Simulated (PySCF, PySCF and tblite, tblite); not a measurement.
# C₆H₅FO: conformers and averaged spectra, part 2 of 4

PySCF and tblite. Atoms count from 0. The steps go on from the part before.

## 10. Shieldings, conformer 1: PBE0/pcSseg-1 in cyclohexane

Job settings and geometry (Å):

```
{"job": {"xc": "PBE0", "basis": "pcSseg-1", "solvent": "cyclohexane", "kind": "nmr", "pop": false}, "charge": 0, "multiplicity": 1}
O      2.234470     1.066998    -0.193920
C      1.002870     0.532966    -0.111174
C     -0.110286     1.228656    -0.583220
C     -1.380892     0.663157    -0.487746
C     -1.559012    -0.599214     0.076981
C     -0.453029    -1.306127     0.552070
C      0.801227    -0.732708     0.451033
F      1.895719    -1.376770     0.895618
H      2.862488     0.433330     0.176051
H      0.045138     2.215771    -1.022774
H     -2.243087     1.220103    -0.861006
H     -2.555732    -1.038064     0.150260
H     -0.546716    -2.296775     1.001005
```

Output:

```text
coarse grid: 11792 points
cycle   1  E = -406.0701925176  dE =  1.478e+00  |g| = 6.870e-01  |ddm| = 3.615e+00
cycle   2  E = -405.9851326118  dE =  8.506e-02  |g| = 9.693e-01  |ddm| = 1.279e+00
cycle   3  E = -406.1551351670  dE = -1.700e-01  |g| = 1.036e-01  |ddm| = 8.189e-01
cycle   4  E = -406.1575476349  dE = -2.412e-03  |g| = 3.331e-02  |ddm| = 1.164e-01
cycle   5  E = -406.1578021798  dE = -2.545e-04  |g| = 1.023e-02  |ddm| = 3.722e-02
cycle   6  E = -406.1578247084  dE = -2.253e-05  |g| = 3.658e-03  |ddm| = 1.140e-02
cycle   7  E = -406.1578280713  dE = -3.363e-06  |g| = 6.822e-04  |ddm| = 3.403e-03
final grid: 116920 points
cycle   8  E = -406.2205300635  dE = -2.514e-05  |g| = 9.138e-03  |ddm| = 3.595e-02
cycle   9  E = -406.2205113608  dE =  1.870e-05  |g| = 1.363e-02  |ddm| = 1.799e-02
cycle  10  E = -406.2205475677  dE = -3.621e-05  |g| = 1.054e-03  |ddm| = 1.086e-02
cycle  11  E = -406.2205477976  dE = -2.299e-07  |g| = 1.812e-04  |ddm| = 1.040e-03
cycle  12  E = -406.2205478024  dE = -4.805e-09  |g| = 1.092e-04  |ddm| = 2.471e-04
cycle  13  E = -406.2205478053  dE = -2.911e-09  |g| = 2.199e-05  |ddm| = 1.097e-04
cycle  14  E = -406.2205478054  dE = -1.103e-10  |g| = 5.663e-06  |ddm| = 2.119e-05
converged SCF energy = -406.2205478054

GIAO shielding tensors (ppm)
atom      isotropic    diamagn.    paramagn.     s11        s22        s33       span
  0 O      237.575     386.852    -149.277    188.705    222.981    301.037    112.331
  1 C       33.839     254.607    -220.768    -34.954     12.730    123.741    158.695
  2 C       63.475     253.386    -189.911    -21.609     47.303    164.731    186.340
  3 C       53.661     253.433    -199.772    -53.871     39.756    175.097    228.968
  4 C       60.247     254.261    -194.014    -40.373     47.364    173.750    214.123
  5 C       64.198     257.023    -192.825    -21.204     47.426    166.373    187.578
  6 C       27.593     253.271    -225.679    -36.416     31.482     87.711    124.127
  7 F      335.984     476.323    -140.340    275.306    311.582    421.063    145.756
  8 H       26.255      31.442      -5.187     15.735     27.505     35.525     19.791
  9 H       24.059      29.558      -5.498     20.417     24.458     27.303      6.886
 10 H       23.991      29.758      -5.768     20.634     25.035     26.303      5.670
 11 H       24.279      29.933      -5.654     20.799     25.720     26.319      5.520
 12 H       23.985      29.739      -5.753     20.536     24.489     26.931      6.394
```

It took 13 s on 1 thread of Arm Neoverse V2, shared host; peak memory 0.94 GiB.

In short: HOMO -6.69 eV, LUMO -0.35 eV; dipole 0.80 D.

## 11. Single-point energy, conformer 1: PBE0/def2-TZVP in cyclohexane

Changed since step 10:

```diff
@@ -1,2 +1,2 @@
-{"job": {"xc": "PBE0", "basis": "pcSseg-1", "solvent": "cyclohexane", "kind": "nmr", "pop": false}, "charge": 0, "multiplicity": 1}
+{"job": {"xc": "PBE0", "basis": "def2-TZVP", "solvent": "cyclohexane", "kind": "sp"}, "charge": 0, "multiplicity": 1}
 O      2.234470     1.066998    -0.193920
```

Output:

```text
coarse grid: 11792 points
cycle   1  E = -406.3411310496  dE =  1.472e+00  |g| = 7.128e-01  |ddm| = 5.512e+00
cycle   2  E = -406.2481066005  dE =  9.302e-02  |g| = 1.015e+00  |ddm| = 2.759e+00
cycle   3  E = -406.4305340791  dE = -1.824e-01  |g| = 1.124e-01  |ddm| = 1.963e+00
cycle   4  E = -406.4332342758  dE = -2.700e-03  |g| = 4.079e-02  |ddm| = 1.327e-01
cycle   5  E = -406.4336280824  dE = -3.938e-04  |g| = 9.697e-03  |ddm| = 4.486e-02
cycle   6  E = -406.4336461348  dE = -1.805e-05  |g| = 4.315e-03  |ddm| = 1.036e-02
cycle   7  E = -406.4336508888  dE = -4.754e-06  |g| = 6.224e-04  |ddm| = 4.066e-03
final grid: 116920 points
cycle   8  E = -406.4218131545  dE = -6.184e-05  |g| = 8.323e-03  |ddm| = 8.159e-02
cycle   9  E = -406.4217985666  dE =  1.459e-05  |g| = 1.198e-02  |ddm| = 1.968e-02
cycle  10  E = -406.4218273696  dE = -2.880e-05  |g| = 1.269e-03  |ddm| = 1.587e-02
cycle  11  E = -406.4218276510  dE = -2.814e-07  |g| = 2.963e-04  |ddm| = 2.628e-03
cycle  12  E = -406.4218276691  dE = -1.809e-08  |g| = 1.137e-04  |ddm| = 4.099e-04
cycle  13  E = -406.4218276721  dE = -2.972e-09  |g| = 4.069e-05  |ddm| = 1.161e-04
cycle  14  E = -406.4218276725  dE = -3.963e-10  |g| = 4.911e-06  |ddm| = 3.133e-05
converged SCF energy = -406.4218276725
```

It took 17 s on 1 thread of Arm Neoverse V2, shared host; peak memory 0.98 GiB.

This run: HOMO -6.63 eV, LUMO -0.33 eV; dipole 0.74 D.

## 12. Shieldings, conformer 2: PBE0/pcSseg-1 in cyclohexane

Job settings and geometry (Å):

```
{"job": {"xc": "PBE0", "basis": "pcSseg-1", "solvent": "cyclohexane", "kind": "nmr", "pop": false}, "charge": 0, "multiplicity": 1}
O      2.395026     0.664735    -0.029452
C      1.102888     0.287270    -0.024554
C      0.640048    -0.912830     0.517699
C     -0.717128    -1.235809     0.485818
C     -1.631842    -0.359994    -0.090828
C     -1.182029     0.844016    -0.636815
C      0.165918     1.158420    -0.600994
F      0.599559     2.304621    -1.118613
H      2.924569    -0.021652     0.389265
H      1.360114    -1.601054     0.971504
H     -1.054202    -2.180513     0.917602
H     -2.694821    -0.606453    -0.119231
H     -1.866960     1.557863    -1.098747
```

Output:

```text
coarse grid: 11792 points
cycle   1  E = -406.0678003555  dE =  1.487e+00  |g| = 6.843e-01  |ddm| = 3.604e+00
cycle   2  E = -405.9962028195  dE =  7.160e-02  |g| = 9.407e-01  |ddm| = 1.354e+00
cycle   3  E = -406.1524627215  dE = -1.563e-01  |g| = 1.012e-01  |ddm| = 7.935e-01
cycle   4  E = -406.1547102173  dE = -2.247e-03  |g| = 3.194e-02  |ddm| = 1.101e-01
cycle   5  E = -406.1549472170  dE = -2.370e-04  |g| = 9.628e-03  |ddm| = 3.594e-02
cycle   6  E = -406.1549658984  dE = -1.868e-05  |g| = 4.018e-03  |ddm| = 1.151e-02
cycle   7  E = -406.1549698509  dE = -3.953e-06  |g| = 7.335e-04  |ddm| = 3.957e-03
final grid: 116920 points
cycle   8  E = -406.2171526926  dE = -2.524e-05  |g| = 9.084e-03  |ddm| = 3.534e-02
cycle   9  E = -406.2171335501  dE =  1.914e-05  |g| = 1.362e-02  |ddm| = 1.833e-02
cycle  10  E = -406.2171701712  dE = -3.662e-05  |g| = 1.161e-03  |ddm| = 1.140e-02
cycle  11  E = -406.2171704545  dE = -2.833e-07  |g| = 1.986e-04  |ddm| = 1.218e-03
cycle  12  E = -406.2171704600  dE = -5.488e-09  |g| = 1.286e-04  |ddm| = 2.802e-04
cycle  13  E = -406.2171704642  dE = -4.199e-09  |g| = 2.078e-05  |ddm| = 1.221e-04
cycle  14  E = -406.2171704643  dE = -9.356e-11  |g| = 4.156e-06  |ddm| = 1.943e-05
converged SCF energy = -406.2171704643

GIAO shielding tensors (ppm)
atom      isotropic    diamagn.    paramagn.     s11        s22        s33       span
  0 O      228.933     385.800    -156.868    185.778    242.205    258.815     73.038
  1 C       33.829     255.255    -221.426    -34.364     12.707    123.143    157.507
  2 C       64.869     257.643    -192.774    -19.816     59.744    154.678    174.494
  3 C       55.123     253.745    -198.622    -51.646     42.639    174.376    226.023
  4 C       59.409     254.233    -194.824    -42.829     47.270    173.785    216.615
  5 C       61.825     256.907    -195.082    -25.313     46.505    164.284    189.598
  6 C       26.842     248.720    -221.878    -38.932     29.966     89.493    128.424
  7 F      319.198     473.116    -153.919    251.973    285.654    419.966    167.993
  8 H       27.163      30.666      -3.503     18.918     25.345     37.224     18.306
  9 H       24.446      31.395      -6.949     20.834     24.852     27.651      6.817
 10 H       24.127      30.115      -5.987     20.777     25.187     26.418      5.641
 11 H       24.259      29.914      -5.655     20.876     25.603     26.298      5.422
 12 H       24.009      29.357      -5.347     20.669     24.367     26.992      6.323
```

Wall time 13 s (1 thread of Arm Neoverse V2, shared host); peak memory 0.95 GiB.

In short: HOMO -6.65 eV, LUMO -0.32 eV; dipole 2.89 D.

## 13. Single-point energy, conformer 2: PBE0/def2-TZVP in cyclohexane

Changed since step 12:

```diff
@@ -1,2 +1,2 @@
-{"job": {"xc": "PBE0", "basis": "pcSseg-1", "solvent": "cyclohexane", "kind": "nmr", "pop": false}, "charge": 0, "multiplicity": 1}
+{"job": {"xc": "PBE0", "basis": "def2-TZVP", "solvent": "cyclohexane", "kind": "sp"}, "charge": 0, "multiplicity": 1}
 O      2.395026     0.664735    -0.029452
```

Output:

```text
coarse grid: 11792 points
cycle   1  E = -406.3392669079  dE =  1.481e+00  |g| = 7.111e-01  |ddm| = 5.222e+00
cycle   2  E = -406.2603495505  dE =  7.892e-02  |g| = 9.863e-01  |ddm| = 2.201e+00
cycle   3  E = -406.4288221295  dE = -1.685e-01  |g| = 1.087e-01  |ddm| = 1.312e+00
cycle   4  E = -406.4312551048  dE = -2.433e-03  |g| = 3.890e-02  |ddm| = 1.659e-01
cycle   5  E = -406.4316203210  dE = -3.652e-04  |g| = 8.228e-03  |ddm| = 4.675e-02
cycle   6  E = -406.4316312387  dE = -1.092e-05  |g| = 4.497e-03  |ddm| = 9.204e-03
cycle   7  E = -406.4316361895  dE = -4.951e-06  |g| = 6.521e-04  |ddm| = 4.012e-03
final grid: 116920 points
cycle   8  E = -406.4189273969  dE = -6.066e-05  |g| = 8.270e-03  |ddm| = 9.236e-02
cycle   9  E = -406.4189122102  dE =  1.519e-05  |g| = 1.198e-02  |ddm| = 1.604e-02
cycle  10  E = -406.4189416590  dE = -2.945e-05  |g| = 1.386e-03  |ddm| = 1.087e-02
cycle  11  E = -406.4189420152  dE = -3.563e-07  |g| = 3.157e-04  |ddm| = 3.003e-03
cycle  12  E = -406.4189420352  dE = -1.991e-08  |g| = 1.389e-04  |ddm| = 5.190e-04
cycle  13  E = -406.4189420398  dE = -4.667e-09  |g| = 3.867e-05  |ddm| = 1.218e-04
cycle  14  E = -406.4189420402  dE = -3.411e-10  |g| = 4.103e-06  |ddm| = 3.200e-05
converged SCF energy = -406.4189420402
```

Wall time 17 s (1 thread of Arm Neoverse V2, shared host); peak memory 1 GiB.

Key values: HOMO -6.59 eV, LUMO -0.31 eV; dipole 2.83 D.

## 14. The ensemble: properties at PBE0/pcSseg-1 in cyclohexane

Job settings and geometry (Å):

```
{"job": {"study": "conf", "smiles": "Oc1ccccc1F", "search": {"seed": 1178, "n_embed": 90, "ff_keep": 14, "window": 4.0, "nmax": 5, "temps": [200, 250, 298.15, 350, 400], "t_ref": 298.15, "order": 0.002, "geom": true}, "level": {"nmr": {"xc": "PBE0", "basis": "pcSseg-1", "solvent": "cyclohexane"}, "sp": {"xc": "PBE0", "basis": "def2-TZVP", "solvent": "cyclohexane"}}, "kind": "conf"}, "charge": 0, "multiplicity": 1}
O      2.234470     1.066998    -0.193920
C      1.002870     0.532966    -0.111174
C     -0.110286     1.228656    -0.583220
C     -1.380892     0.663157    -0.487746
C     -1.559012    -0.599214     0.076981
C     -0.453029    -1.306127     0.552070
C      0.801227    -0.732708     0.451033
F      1.895719    -1.376770     0.895618
H      2.862488     0.433330     0.176051
H      0.045138     2.215771    -1.022774
H     -2.243087     1.220103    -0.861006
H     -2.555732    -1.038064     0.150260
H     -0.546716    -2.296775     1.001005
```

Output:

```text
conformer  sym    E(xTB)   E(DFT)   G(298.15 K)  weight  dipole/D
    1     Cs      0.000    0.000    0.000   0.9500    0.736
    2     Cs      2.457    1.824    1.745   0.0500    2.828

mean shielding (ppm) by class
class atoms           200 K      250 K   298.15 K      350 K      400 K
  0 O  0            237.473    237.328    237.142    236.915    236.688
  1 C  1             33.839     33.839     33.838     33.838     33.838
  2 C  2             63.491     63.515     63.545     63.581     63.618
  3 C  3             53.678     53.702     53.734     53.772     53.811
  4 C  4             60.237     60.223     60.205     60.183     60.161
  5 C  5              64.17     64.131      64.08     64.017     63.955
  6 C  6             27.584     27.571     27.555     27.535     27.516
  7 F  7            335.786    335.505    335.144    334.703    334.262
  8 H  8             26.266     26.281       26.3     26.324     26.348
  9 H  9             24.064      24.07     24.079     24.089     24.099
 10 H  10            23.992     23.995     23.998     24.001     24.005
 11 H  11            24.279     24.279     24.278     24.278     24.277
 12 H  12            23.986     23.986     23.987     23.987     23.988
```

Wall time 61 s (1 thread of Arm Neoverse V2, shared host). This counts the runs that the step sums up.

Against the first level, at 298 K (shifts, ppm; largest changes first):

```csv
atoms,PBE0/pcSseg-1,PBE0/pcSseg-1 in cyclohexane,change
O0,98.4,101.1,+2.7
F7,-158.2,-156.6,+1.6
C5,120.0,120.7,+0.8
C4,123.9,124.6,+0.7
C3,130.5,131.1,+0.6
C6,156.8,157.3,+0.5
C1,150.6,151.0,+0.4
C2,121.0,121.3,+0.3
H8,4.70,4.96,+0.25
H12,7.16,7.27,+0.11
```

Weights: from PBE0/def2-TZVP energies 1: 99 %, 2: 1 %; from PBE0/def2-TZVP in cyclohexane energies 1: 95 %, 2: 5 % (with a dispersion term where the level has one and the same thermal terms, so they don't follow from the SCF energies alone). Times: 60 s and 61 s.

## 15. Shieldings, conformer 1: PBE0/pcSseg-1 in chloroform

Job settings and geometry (Å):

```
{"job": {"xc": "PBE0", "basis": "pcSseg-1", "solvent": "chloroform", "kind": "nmr", "pop": false}, "charge": 0, "multiplicity": 1}
O      2.234470     1.066998    -0.193920
C      1.002870     0.532966    -0.111174
C     -0.110286     1.228656    -0.583220
C     -1.380892     0.663157    -0.487746
C     -1.559012    -0.599214     0.076981
C     -0.453029    -1.306127     0.552070
C      0.801227    -0.732708     0.451033
F      1.895719    -1.376770     0.895618
H      2.862488     0.433330     0.176051
H      0.045138     2.215771    -1.022774
H     -2.243087     1.220103    -0.861006
H     -2.555732    -1.038064     0.150260
H     -0.546716    -2.296775     1.001005
```

Output:

```text
coarse grid: 11792 points
cycle   1  E = -406.0741255063  dE =  1.475e+00  |g| = 6.825e-01  |ddm| = 3.614e+00
cycle   2  E = -405.9934083444  dE =  8.072e-02  |g| = 9.562e-01  |ddm| = 1.251e+00
cycle   3  E = -406.1580525081  dE = -1.646e-01  |g| = 9.724e-02  |ddm| = 7.904e-01
cycle   4  E = -406.1601531610  dE = -2.101e-03  |g| = 3.028e-02  |ddm| = 1.031e-01
cycle   5  E = -406.1603666998  dE = -2.135e-04  |g| = 8.067e-03  |ddm| = 3.151e-02
cycle   6  E = -406.1603797628  dE = -1.306e-05  |g| = 3.198e-03  |ddm| = 8.488e-03
cycle   7  E = -406.1603822938  dE = -2.531e-06  |g| = 5.165e-04  |ddm| = 2.824e-03
final grid: 116920 points
cycle   8  E = -406.2230659928  dE = -2.568e-05  |g| = 8.999e-03  |ddm| = 3.622e-02
cycle   9  E = -406.2230491311  dE =  1.686e-05  |g| = 1.323e-02  |ddm| = 1.729e-02
cycle  10  E = -406.2230830191  dE = -3.389e-05  |g| = 1.026e-03  |ddm| = 1.030e-02
cycle  11  E = -406.2230832342  dE = -2.151e-07  |g| = 1.485e-04  |ddm| = 9.506e-04
cycle  12  E = -406.2230832377  dE = -3.524e-09  |g| = 8.015e-05  |ddm| = 1.886e-04
cycle  13  E = -406.2230832391  dE = -1.349e-09  |g| = 2.223e-05  |ddm| = 8.320e-05
cycle  14  E = -406.2230832392  dE = -1.079e-10  |g| = 4.362e-06  |ddm| = 2.051e-05
converged SCF energy = -406.2230832392

GIAO shielding tensors (ppm)
atom      isotropic    diamagn.    paramagn.     s11        s22        s33       span
  0 O      238.461     387.384    -148.923    188.609    224.567    302.207    113.598
  1 C       33.853     254.633    -220.780    -35.007     12.881    123.685    158.692
  2 C       63.588     253.374    -189.785    -21.468     47.292    164.940    186.408
  3 C       53.462     253.393    -199.931    -54.021     38.805    175.601    229.622
  4 C       60.010     254.256    -194.246    -40.610     46.442    174.197    214.807
  5 C       63.920     256.963    -193.043    -21.438     46.439    166.759    188.197
  6 C       27.552     253.253    -225.701    -36.551     31.700     87.507    124.058
  7 F      335.733     476.371    -140.638    274.904    311.488    420.806    145.901
  8 H       26.003      31.329      -5.326     15.423     27.145     35.442     20.018
  9 H       24.001      29.515      -5.515     20.343     24.422     27.237      6.894
 10 H       23.905      29.701      -5.796     20.526     24.988     26.202      5.676
 11 H       24.189      29.885      -5.696     20.692     25.665     26.210      5.517
 12 H       23.885      29.634      -5.748     20.408     24.420     26.828      6.420
```

It took 13 s on 1 thread of Arm Neoverse V2, shared host; peak memory 0.94 GiB.

This run: HOMO -6.70 eV, LUMO -0.35 eV; dipole 0.87 D.

## 16. Single-point energy, conformer 1: PBE0/def2-TZVP in chloroform

Changed since step 15:

```diff
@@ -1,2 +1,2 @@
-{"job": {"xc": "PBE0", "basis": "pcSseg-1", "solvent": "chloroform", "kind": "nmr", "pop": false}, "charge": 0, "multiplicity": 1}
+{"job": {"xc": "PBE0", "basis": "def2-TZVP", "solvent": "chloroform", "kind": "sp"}, "charge": 0, "multiplicity": 1}
 O      2.234470     1.066998    -0.193920
```

Output:

```text
coarse grid: 11792 points
cycle   1  E = -406.3451555617  dE =  1.468e+00  |g| = 7.084e-01  |ddm| = 5.506e+00
cycle   2  E = -406.2567899464  dE =  8.837e-02  |g| = 1.001e+00  |ddm| = 2.819e+00
cycle   3  E = -406.4334609313  dE = -1.767e-01  |g| = 1.062e-01  |ddm| = 1.988e+00
cycle   4  E = -406.4358428201  dE = -2.382e-03  |g| = 3.751e-02  |ddm| = 1.173e-01
cycle   5  E = -406.4361782285  dE = -3.354e-04  |g| = 7.485e-03  |ddm| = 3.757e-02
cycle   6  E = -406.4361880834  dE = -9.855e-06  |g| = 3.538e-03  |ddm| = 6.773e-03
cycle   7  E = -406.4361912051  dE = -3.122e-06  |g| = 4.979e-04  |ddm| = 2.764e-03
final grid: 116920 points
cycle   8  E = -406.4243339187  dE = -6.234e-05  |g| = 8.184e-03  |ddm| = 8.164e-02
cycle   9  E = -406.4243209694  dE =  1.295e-05  |g| = 1.157e-02  |ddm| = 1.909e-02
cycle  10  E = -406.4243477019  dE = -2.673e-05  |g| = 1.246e-03  |ddm| = 1.561e-02
cycle  11  E = -406.4243479691  dE = -2.672e-07  |g| = 2.609e-04  |ddm| = 2.606e-03
cycle  12  E = -406.4243479837  dE = -1.465e-08  |g| = 8.169e-05  |ddm| = 3.952e-04
cycle  13  E = -406.4243479850  dE = -1.289e-09  |g| = 3.745e-05  |ddm| = 1.040e-04
cycle  14  E = -406.4243479854  dE = -3.218e-10  |g| = 4.331e-06  |ddm| = 3.334e-05
converged SCF energy = -406.4243479854
```

It took 17 s on 1 thread of Arm Neoverse V2, shared host; peak memory 0.99 GiB.

This run: HOMO -6.64 eV, LUMO -0.33 eV; dipole 0.81 D.

## 17. Shieldings, conformer 2: PBE0/pcSseg-1 in chloroform

Job settings and geometry (Å):

```
{"job": {"xc": "PBE0", "basis": "pcSseg-1", "solvent": "chloroform", "kind": "nmr", "pop": false}, "charge": 0, "multiplicity": 1}
O      2.395026     0.664735    -0.029452
C      1.102888     0.287270    -0.024554
C      0.640048    -0.912830     0.517699
C     -0.717128    -1.235809     0.485818
C     -1.631842    -0.359994    -0.090828
C     -1.182029     0.844016    -0.636815
C      0.165918     1.158420    -0.600994
F      0.599559     2.304621    -1.118613
H      2.924569    -0.021652     0.389265
H      1.360114    -1.601054     0.971504
H     -1.054202    -2.180513     0.917602
H     -2.694821    -0.606453    -0.119231
H     -1.866960     1.557863    -1.098747
```

Output:

```text
coarse grid: 11792 points
cycle   1  E = -406.0734509980  dE =  1.481e+00  |g| = 6.786e-01  |ddm| = 3.603e+00
cycle   2  E = -406.0037463959  dE =  6.970e-02  |g| = 9.294e-01  |ddm| = 1.285e+00
cycle   3  E = -406.1565017105  dE = -1.528e-01  |g| = 9.558e-02  |ddm| = 7.536e-01
cycle   4  E = -406.1584979421  dE = -1.996e-03  |g| = 2.952e-02  |ddm| = 9.890e-02
cycle   5  E = -406.1587032243  dE = -2.053e-04  |g| = 7.730e-03  |ddm| = 3.092e-02
cycle   6  E = -406.1587145608  dE = -1.134e-05  |g| = 3.368e-03  |ddm| = 8.516e-03
cycle   7  E = -406.1587172766  dE = -2.716e-06  |g| = 5.790e-04  |ddm| = 3.129e-03
final grid: 116920 points
cycle   8  E = -406.2208659121  dE = -2.572e-05  |g| = 8.992e-03  |ddm| = 3.559e-02
cycle   9  E = -406.2208486012  dE =  1.731e-05  |g| = 1.325e-02  |ddm| = 1.760e-02
cycle  10  E = -406.2208830743  dE = -3.447e-05  |g| = 1.103e-03  |ddm| = 1.074e-02
cycle  11  E = -406.2208833257  dE = -2.514e-07  |g| = 1.554e-04  |ddm| = 1.075e-03
cycle  12  E = -406.2208833290  dE = -3.369e-09  |g| = 9.809e-05  |ddm| = 2.104e-04
cycle  13  E = -406.2208833313  dE = -2.237e-09  |g| = 2.251e-05  |ddm| = 9.390e-05
cycle  14  E = -406.2208833314  dE = -1.121e-10  |g| = 3.981e-06  |ddm| = 2.043e-05
converged SCF energy = -406.2208833314

GIAO shielding tensors (ppm)
atom      isotropic    diamagn.    paramagn.     s11        s22        s33       span
  0 O      230.901     386.622    -155.721    185.993    242.624    264.086     78.093
  1 C       33.841     255.040    -221.199    -34.104     12.725    122.902    157.006
  2 C       64.106     257.353    -193.247    -20.560     56.815    156.064    176.624
  3 C       54.524     253.904    -199.380    -52.561     41.243    174.889    227.449
  4 C       59.370     254.222    -194.853    -42.689     46.600    174.199    216.888
  5 C       61.991     256.833    -194.843    -24.892     46.147    164.717    189.610
  6 C       27.159     249.005    -221.846    -38.597     31.011     89.064    127.661
  7 F      322.724     473.363    -150.639    257.473    289.321    421.377    163.904
  8 H       26.740      30.462      -3.723     18.345     24.784     37.090     18.745
  9 H       24.252      31.187      -6.935     20.562     24.732     27.461      6.899
 10 H       24.018      30.095      -6.077     20.668     25.088     26.298      5.630
 11 H       24.180      29.880      -5.700     20.772     25.574     26.195      5.423
 12 H       23.931      29.281      -5.350     20.555     24.326     26.913      6.358
```

Run time: 13 s. Hardware: 1 thread of Arm Neoverse V2, shared host; peak memory 0.95 GiB.

In short: HOMO -6.65 eV, LUMO -0.31 eV; dipole 3.15 D.

(Part 2 of 4 ends here.)
